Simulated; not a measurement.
**PtSe2: how the settings move a single-point run**

Aim: see which settings change the result for PtSe2, by how much, and at what cost. The cell is built on a prototype (fluorite) and needn't be the phase found in nature.

Method: reference: DFT, HSE06, plane waves, PAW.

2 further runs of the same task are left out: 1 for a known fault of the program, 1 that didn't finish.

## Step 1: Starting point

Symmetry: Fm-3m, No. 225, cubic system. The conventional cell has a = 6.262 Å, b = 6.262 Å, c = 6.262 Å, α = 90.00°, β = 90.00°, γ = 90.00°. Pt (site symmetry m-3m) has 8 Se at 2.71 Å as nearest neighbours. Around Se (site symmetry -43m) lie 4 Pt at 2.71 Å.

Coordinates:

```cif
data_structure
_symmetry_space_group_name_H-M 'P 1'
_symmetry_Int_Tables_number 1
_cell_length_a 4.4278
_cell_length_b 4.4278
_cell_length_c 4.4278
_cell_angle_alpha 60.000
_cell_angle_beta 60.000
_cell_angle_gamma 60.000
_cell_volume 61.38
loop_
_atom_site_label
_atom_site_type_symbol
_atom_site_fract_x
_atom_site_fract_y
_atom_site_fract_z
_atom_site_occupancy
Pt1 Pt 0.00000 0.00000 0.00000 1
Se1 Se 0.25000 0.25000 0.25000 1
Se2 Se 0.75000 0.75000 0.75000 1
```

## Step 2: Reference

Input file input.yaml:

```yaml
crystal:
  lattice:
    - [0.0, 3.1308957809, 3.1308957809]
    - [3.1308957809, 0.0, 3.1308957809]
    - [3.1308957809, 3.1308957809, 0.0]
  atoms:
    - { symbol: Pt, position: [0.0, 0.0, 0.0] }
    - { symbol: Se, position: [0.25, 0.25, 0.25] }
    - { symbol: Se, position: [0.75, 0.75, 0.75] }
kpoints:
  mp_grid: { grid: [4, 4, 4] }
hamiltonian:
  xc: hse06
scf:
  occupations: { method: fermi_dirac, width: 0.02 }
  n_extra_bands: 4
output:
  forces: true
  stress: true
  eigenvalues: true
```

The run is started by

```console
$ dft run input.yaml --threads 4 --pin off --max-ram 3686MiB --backend cpu --events-out ev --progress --plain --runs-dir out
```

Log (excerpt; [...] marks lines left out):

```text
Warning: output.stress: scf.convergence.dr2_threshold = 1e-7 eV (the SCF's general default) is looser than the 3e-10 eV advised for a printed stress (1e-10 eV for each atom of the cell: 3). What an SCF threshold leaves in a stress goes as its square root, and in the free energy as the [...]
Warning: output.stress: scf.exx.energy_threshold = 1e-6 eV is looser than the 3e-8 eV advised for a stress under a hybrid functional (1e-8 eV for each atom of the cell: 3). Every SCF of the exchange loop can meet its threshold on dr2 while the loop round them stops early: no threshold on [...]
Warning: RAYON_NUM_THREADS=4 ignored (pool sized by the plan → 4); use --threads N
scf.n_extra_bands = 4 over 25 filled bands (N_el = 50.0): the run solves 29 bands
[...]
Pseudopotentials: kind: paw
Pseudopotential: Pt, paw, valence charge 18, recommended cutoff 420 eV (normal), Pt.paw
Pseudopotential: Se, paw, valence charge 16, recommended cutoff 420 eV (normal), Se.paw
Functional definition: HSE06
[...]
Crystal: 3 atoms, lattice volume = 61.381 Å³
Basis set: ecut = 420 eV, 1243 PW (Γ), exchange–correlation on 60×60×60 points (8 copies of the dense FFT grid, shifted against one another)
Bands: 29, of which v1, the nominal top of the filled ones, is band 25 counted from 1 (24 counted from 0)
Symmetry: 48 space group operations
Space group: Fm-3m (ITA 225), of the structure as read, at distance tolerance 3.9e-5 Å
k-points: 8 of 64
[...]
SCF iter   1: F=—  HF=-23460.935109 eV  |F-HF|=—  |Δ(HF+E_count)|=         —  Δρ=1.11e-2  dr2=8.48e-2  ethr=1.77e-3  ⟨swp⟩=7.0  Hψ=872  notcnv=0
[...]
Frozen-core exchange: fock
[...]
SCF 2 stopped early in 6 iterations: F = -23465.600470 eV  dr2 = 5.62e-6
hybrid outer 1: dexx = +9.643e-3 eV, tail = 8.83e-5 eV
[...]
Frozen-core exchange: fock
[...]
SCF iter   6: F=-23465.600700 eV  HF=-23465.600700 eV  |F-HF|=1.78e-10  |Δ(HF+E_count)|=   5.68e-9  Δρ=1.48e-6  dr2=1.27e-9  ethr=6.35e-11  ⟨swp⟩=3.1  Hψ=484  notcnv=0
[...]
hybrid outer 2: dexx = +6.213e-7 eV, tail = 5.02e-8 eV, Δε = 3.11e-3 eV (about 1.23e-4 eV left of the loop's levels)
hybrid SCF converged: 2 outer / 12 inner (+11 warm-up), last move |dexx| = 6.21e-7 eV, tail = 5.02e-8 eV
Stability not checked: this state was not tested for a lower state beside it, because the functional holds exact exchange (a hybrid, or Hartree-Fock), whose exchange loop this test does not read (fock_operator; see scf.lower_state_search)
Free energy (F): -23465.600700 eV
Frozen-core exchange: fock
[...]
E sigma→0 (E₀):  -23465.596353 eV
Entropy (-TS):   -0.008694 eV (-2.898 meV/atom)
Fermi energy:    13.613364 eV
[...]
--- Forces (eV/Å), atoms counted from 1 ---
  atom   1  Pt    -0.00000000     0.00000000    -0.00000000
  atom   2  Se    -0.00000000     0.00000000     0.00000000
  atom   3  Se     0.00000000     0.00000000    -0.00000000
[...]
--- Stress (GPa, compression-positive) ---
       -2.252163      -0.000000       0.000000
       -0.000000      -2.252163       0.000000
       -0.000000      -0.000000      -2.252163
  P = ⅓ Tr σ = -2.2522 GPa (-22.522 kbar)
--- Band table (eV; the first three rows and the last of 8) ---
[...]
```

Wall time 16 s (4 threads of Arm Neoverse N1, shared host); peak memory 0.95 GiB.

## Step 3: Changing settings: exchange pbe, correlation pbe, coeff 0.15, omega 0.3

Edit input.yaml of step 2 so:

```diff
@@ -12,3 +12,3 @@
 hamiltonian:
-  xc: hse06
+  xc: { exchange: pbe, correlation: pbe, exx: { coeff: 0.15, omega: 0.3 } }
 scf:
```

The run is started by

```console
$ dft run input.yaml --threads 4 --pin off --max-ram 3686MiB --backend cpu --events-out ev --progress --plain --runs-dir out
```

Log (excerpt; [...] marks lines left out):

```text
Warning: output.stress: scf.convergence.dr2_threshold = 1e-7 eV (the SCF's general default) is looser than the 3e-10 eV advised for a printed stress (1e-10 eV for each atom of the cell: 3). What an SCF threshold leaves in a stress goes as its square root, and in the free energy as the [...]
Warning: output.stress: scf.exx.energy_threshold = 1e-6 eV is looser than the 3e-8 eV advised for a stress under a hybrid functional (1e-8 eV for each atom of the cell: 3). Every SCF of the exchange loop can meet its threshold on dr2 while the loop round them stops early: no threshold on [...]
Warning: RAYON_NUM_THREADS=4 ignored (pool sized by the plan → 4); use --threads N
scf.n_extra_bands = 4 over 25 filled bands (N_el = 50.0): the run solves 29 bands
[...]
Pseudopotentials: kind: paw
Pseudopotential: Pt, paw, valence charge 18, recommended cutoff 420 eV (normal), Pt.paw
Pseudopotential: Se, paw, valence charge 16, recommended cutoff 420 eV (normal), Se.paw
Functional definition: unnamed
[...]
Crystal: 3 atoms, lattice volume = 61.381 Å³
Basis set: ecut = 420 eV, 1243 PW (Γ), exchange–correlation on 60×60×60 points (8 copies of the dense FFT grid, shifted against one another)
[...]
hybrid outer 1: dexx = +1.667e-3 eV, tail = 1.30e-5 eV
[...]
Frozen-core exchange: fock
[...]
SCF iter   4: F=-23463.740252 eV  HF=-23463.740252 eV  |F-HF|=9.87e-9  |Δ(HF+E_count)|=   2.99e-8  Δρ=3.73e-6  dr2=1.07e-8  ethr=1.39e-10  ⟨swp⟩=3.0  Hψ=520  notcnv=0
[...]
hybrid outer 2: dexx = +1.429e-7 eV, tail = 2.74e-8 eV, Δε = 1.44e-3 eV (about 1.07e-4 eV left of the loop's levels)
hybrid SCF converged: 2 outer / 13 inner (+11 warm-up), last move |dexx| = 1.43e-7 eV, tail = 2.74e-8 eV
Stability not checked: this state was not tested for a lower state beside it, because the functional holds exact exchange (a hybrid, or Hartree-Fock), whose exchange loop this test does not read (fock_operator; see scf.lower_state_search)
Free energy (F): -23463.740252 eV
Frozen-core exchange: fock
[...]
E sigma→0 (E₀):  -23463.735387 eV
Entropy (-TS):   -0.009730 eV (-3.243 meV/atom)
Fermi energy:    13.654347 eV
[...]
--- Forces (eV/Å), atoms counted from 1 ---
  atom   1  Pt    -0.00000000     0.00000000    -0.00000000
  atom   2  Se    -0.00000000    -0.00000000     0.00000000
  atom   3  Se    -0.00000000    -0.00000000     0.00000000
[...]
--- Stress (GPa, compression-positive) ---
       -0.467377       0.000000      -0.000000
       -0.000000      -0.467377      -0.000000
       -0.000000       0.000000      -0.467377
  P = ⅓ Tr σ = -0.4674 GPa (-4.674 kbar)
--- Band table (eV; the first three rows and the last of 8) ---
[...]
```

It took 16 s on 4 threads of Arm Neoverse N1, shared host; peak memory 0.94 GiB.

After a change of functional the difference of the totals has no physical meaning; the pressure goes from -2.3 to -0.5 GPa. At this fixed cell a higher pressure means that this functional prefers a larger volume than the reference.

## Step 4: Changed: q_mesh [2, 2, 2]

Edit input.yaml of step 2 so:

```diff
@@ -16,2 +16,3 @@
   n_extra_bands: 4
+  exx: { q_mesh: [2, 2, 2] }
 output:
```

The run is started by

```console
$ dft run input.yaml --threads 4 --pin off --max-ram 3686MiB --backend cpu --events-out ev --progress --plain --runs-dir out
```

Log (excerpt; [...] marks lines left out):

```text
Warning: scf.exx.q_mesh [2, 2, 2] is not taken up, since a mesh coarser than the k-mesh can give wrong forces and states. The exchange is summed over the k-mesh [4, 4, 4], as with the key left out
Warning: output.stress: scf.convergence.dr2_threshold = 1e-7 eV (the SCF's general default) is looser than the 3e-10 eV advised for a printed stress (1e-10 eV for each atom of the cell: 3). What an SCF threshold leaves in a stress goes as its square root, and in the free energy as the [...]
Warning: output.stress: scf.exx.energy_threshold = 1e-6 eV is looser than the 3e-8 eV advised for a stress under a hybrid functional (1e-8 eV for each atom of the cell: 3). Every SCF of the exchange loop can meet its threshold on dr2 while the loop round them stops early: no threshold on [...]
Warning: RAYON_NUM_THREADS=4 ignored (pool sized by the plan → 4); use --threads N
scf.n_extra_bands = 4 over 25 filled bands (N_el = 50.0): the run solves 29 bands
[...]
Pseudopotentials: kind: paw
Pseudopotential: Pt, paw, valence charge 18, recommended cutoff 420 eV (normal), Pt.paw
Pseudopotential: Se, paw, valence charge 16, recommended cutoff 420 eV (normal), Se.paw
Functional definition: HSE06
[...]
Crystal: 3 atoms, lattice volume = 61.381 Å³
[...]
Frozen-core exchange: fock
[...]
SCF 2 stopped early in 6 iterations: F = -23465.600470 eV  dr2 = 5.62e-6
hybrid outer 1: dexx = +9.643e-3 eV, tail = 8.83e-5 eV
[...]
Frozen-core exchange: fock
[...]
SCF iter   6: F=-23465.600700 eV  HF=-23465.600700 eV  |F-HF|=1.78e-10  |Δ(HF+E_count)|=   5.68e-9  Δρ=1.48e-6  dr2=1.27e-9  ethr=6.35e-11  ⟨swp⟩=3.1  Hψ=484  notcnv=0
[...]
hybrid outer 2: dexx = +6.213e-7 eV, tail = 5.02e-8 eV, Δε = 3.11e-3 eV (about 1.23e-4 eV left of the loop's levels)
hybrid SCF converged: 2 outer / 12 inner (+11 warm-up), last move |dexx| = 6.21e-7 eV, tail = 5.02e-8 eV
Stability not checked: this state was not tested for a lower state beside it, because the functional holds exact exchange (a hybrid, or Hartree-Fock), whose exchange loop this test does not read (fock_operator; see scf.lower_state_search)
Free energy (F): -23465.600700 eV
Frozen-core exchange: fock
[...]
E sigma→0 (E₀):  -23465.596353 eV
Entropy (-TS):   -0.008694 eV (-2.898 meV/atom)
Fermi energy:    13.613364 eV
[...]
--- Forces (eV/Å), atoms counted from 1 ---
  atom   1  Pt    -0.00000000     0.00000000    -0.00000000
  atom   2  Se    -0.00000000     0.00000000     0.00000000
  atom   3  Se     0.00000000     0.00000000    -0.00000000
[...]
--- Stress (GPa, compression-positive) ---
       -2.252163      -0.000000       0.000000
       -0.000000      -2.252163       0.000000
       -0.000000      -0.000000      -2.252163
  P = ⅓ Tr σ = -2.2522 GPa (-22.522 kbar)
--- Band table (eV; the first three rows and the last of 8) ---
[...]
```

Wall time 17 s (4 threads of Arm Neoverse N1, shared host); peak memory 0.95 GiB.

The log says that the typed q mesh is not taken up, so this run repeats the reference.

(Continued in part 2 of 2.)
